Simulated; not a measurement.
# BFH4SSi: rigid scan of one bond length in Python

Aim: a rigid scan of one bond length, for BFH4SSi, run from a script. SMILES: FB[SiH2]S.

All numbers are computed with an electronic-structure code through its Python package. Level of theory: MP2/def2-SVP.

### Step 1. Starting point

Bond lengths: F1–B2 1.447 Å, B2–Si3 1.935 Å, Si3–S4 2.212 Å, B2–H5 1.164 Å, Si3–H6 1.448 Å, Si3–H7 1.508 Å, S4–H8 1.430 Å. Angles: F1–B2–Si3 119.7°, F1–B2–H5 120.0°, Si3–B2–H5 120.3°, B2–Si3–S4 109.9°, B2–Si3–H6 111.4°, B2–Si3–H7 109.3°, S4–Si3–H6 110.7°, S4–Si3–H7 105.4°, H6–Si3–H7 110.0°, Si3–S4–H8 88.8°.

The script holds or builds the structure itself.

### Step 2. The code

Input file bfh4ssi_scan.py:

```python
import dft as az
import matplotlib.pyplot as plt
import numpy as np

system = (
    az.Crystal.molecule()
    .atom('F', (-1.4694, -1.5597, 0.5469))
    .atom('B', (-0.7749, -0.3851, 1.0296))
    .atom('Si', (0.2224, 0.7151, -0.2113))
    .atom('S', (1.8045, -0.4893, -1.1798))
    .atom('H', (-0.7785, -0.1335, 2.1657))
    .atom('H', (-0.6456, 1.3124, -1.2042))
    .atom('H', (0.9491, 1.7927, 0.5528))
    .atom('H', (0.7846, -1.3097, -1.7555))
)

symbols = [site.symbol for site in system.cartesian_sites]
start = np.array([site.position_ang for site in system.cartesian_sites])
axis = (start[5] - start[2]) / np.linalg.norm(start[5] - start[2])
moving = [5]
lengths, energies = [1.274, 1.332, 1.39, 1.448, 1.506, 1.564, 1.622, 1.708], []
for length in lengths:
    xyz = start.copy()
    xyz[moving] += (length - np.linalg.norm(start[5] - start[2])) * axis
    point = az.Crystal.molecule()
    for symbol, place in zip(symbols, xyz):
        point = point.atom(symbol, place.tolist())
    base = point.calculation()
    base = base.basis(gaussian='def2-SVP')
    base = base.correlation('MP2')
    r = base.run(threads=1, pin='off').report
    energies.append(r['free_energy_ev'])
    print(f'r = {length:6.3f} A  E = {energies[-1]:.5f} eV  <S^2> = {abs(r["mean_field"]["state"]["spin_squared"]):.3f}')

fit = np.polynomial.Polynomial.fit(lengths, np.array(energies) - min(energies), 4).convert()
roots = [r.real for r in fit.deriv().roots() if abs(r.imag) < 1e-9 and fit.deriv(2)(r.real) > 0]
r_e = min(roots, key=lambda r: abs(r - lengths[int(np.argmin(energies))]))
print(f'minimum of the fit at {r_e:.4f} A, force constant {fit.deriv(2)(r_e):.2f} eV/A^2')
plt.figure(figsize=(4.5, 3))
plt.plot(lengths, np.array(energies) - min(energies), 'o-')
plt.xlabel('bond length (A)')
plt.ylabel('E - E(min) (eV)')
plt.tight_layout()
plt.savefig('scan.png', dpi=100)
```

### Step 3. The calls as engine input

The engine receives this input (first run):

```yaml
crystal:
  periodic: [false, false, false]
  atoms:
    - { symbol: F, position_ang: [-1.4694, -1.5597, 0.5469] }
    - { symbol: B, position_ang: [-0.7749, -0.3851, 1.0296] }
    - { symbol: Si, position_ang: [0.2224, 0.7151, -0.2113] }
    - { symbol: S, position_ang: [1.8045, -0.4893, -1.1798] }
    - { symbol: H, position_ang: [-0.7785, -0.1335, 2.1657] }
    - { symbol: H, position_ang: [-0.5414167780972057, 1.2407080202274896, -1.085025436604511] }
    - { symbol: H, position_ang: [0.9491, 1.7927, 0.5528] }
    - { symbol: H, position_ang: [0.7846, -1.3097, -1.7555] }
basis:
  gaussian:
    orbitals: def2-SVP
correlation:
  method: mp2
```

### Step 4. Launch

Command:

```console
$ python bfh4ssi_scan.py
```

The program printed:

```text
r =  1.274 A  E = -22125.91319 eV  <S^2> = 0.000
r =  1.332 A  E = -22126.21324 eV  <S^2> = 0.000
r =  1.390 A  E = -22126.39290 eV  <S^2> = 0.000
r =  1.448 A  E = -22126.47750 eV  <S^2> = 0.000
r =  1.506 A  E = -22126.48763 eV  <S^2> = 0.000
r =  1.564 A  E = -22126.43991 eV  <S^2> = 0.000
r =  1.622 A  E = -22126.34770 eV  <S^2> = 0.000
r =  1.708 A  E = -22126.15133 eV  <S^2> = 0.000
minimum of the fit at 1.4852 A, force constant 18.75 eV/A^2
```

It took 10 s on 1 thread of Arm Neoverse V1, shared host; peak memory 0.24 GiB.

### Step 5. Inputs of later runs

The engine's inputs for some of the other runs:

Run 5, against run 1:

```diff
@@ -9 +9 @@
-    - { symbol: H, position_ang: [-0.5414167780972057, 1.2407080202274896, -1.085025436604511] }
+    - { symbol: H, position_ang: [-0.680510571282882, 1.3364231385106744, -1.2441339933488174] }
```

Run 7, against run 1:

```diff
@@ -9 +9 @@
-    - { symbol: H, position_ang: [-0.5414167780972057, 1.2407080202274896, -1.085025436604511] }
+    - { symbol: H, position_ang: [-0.7500574678757203, 1.384280697652267, -1.3236882717209708] }
```

Run 8, against run 1:

```diff
@@ -9 +9 @@
-    - { symbol: H, position_ang: [-0.5414167780972057, 1.2407080202274896, -1.085025436604511] }
+    - { symbol: H, position_ang: [-0.8016180981083416, 1.4197613018434476, -1.3826681677554982] }
```

Lines on the test bed's own set-up are left out of the output.

### Step 6. The engine's runs

The 8 runs, in the order started:

| run | distance (Å) | energy from run 5 (eV) | iterations in all | CPU time (s) |
| --- | --- | --- | --- | --- |
| 1 | 1.27 | 0.5744 | 14 | 1.1 |
| 2 | 1.33 | 0.2744 | 14 | 1 |
| 3 | 1.39 | 0.0947 | 14 | 1.1 |
| 4 | 1.45 | 0.0101 | 14 | 1 |
| 5 | 1.51 | 0.0000 | 14 | 1.1 |
| 6 | 1.56 | 0.0477 | 14 | 1.1 |
| 7 | 1.62 | 0.1399 | 14 | 1.1 |
| 8 | 1.71 | 0.3363 | 14 | 1.1 |

### Step 7. What came out

| quantity | value |
| --- | --- |
| bond length at the fit's minimum | 1.4852 Å |
| runs compared | 8 |
| range of energy | 0.574 eV |
| lowest point, distance (Å) | 1.51 |

**Reading.** The curve has its lowest point inside the range, at 1.51. The ends stand 0.574 and 0.336 eV above it. The rest of the molecule is held rigid at a force-field or estimated start geometry, and the basis set is modest; single-reference methods fail as a bond breaks. The orbitals are restricted, so S² is zero by construction.
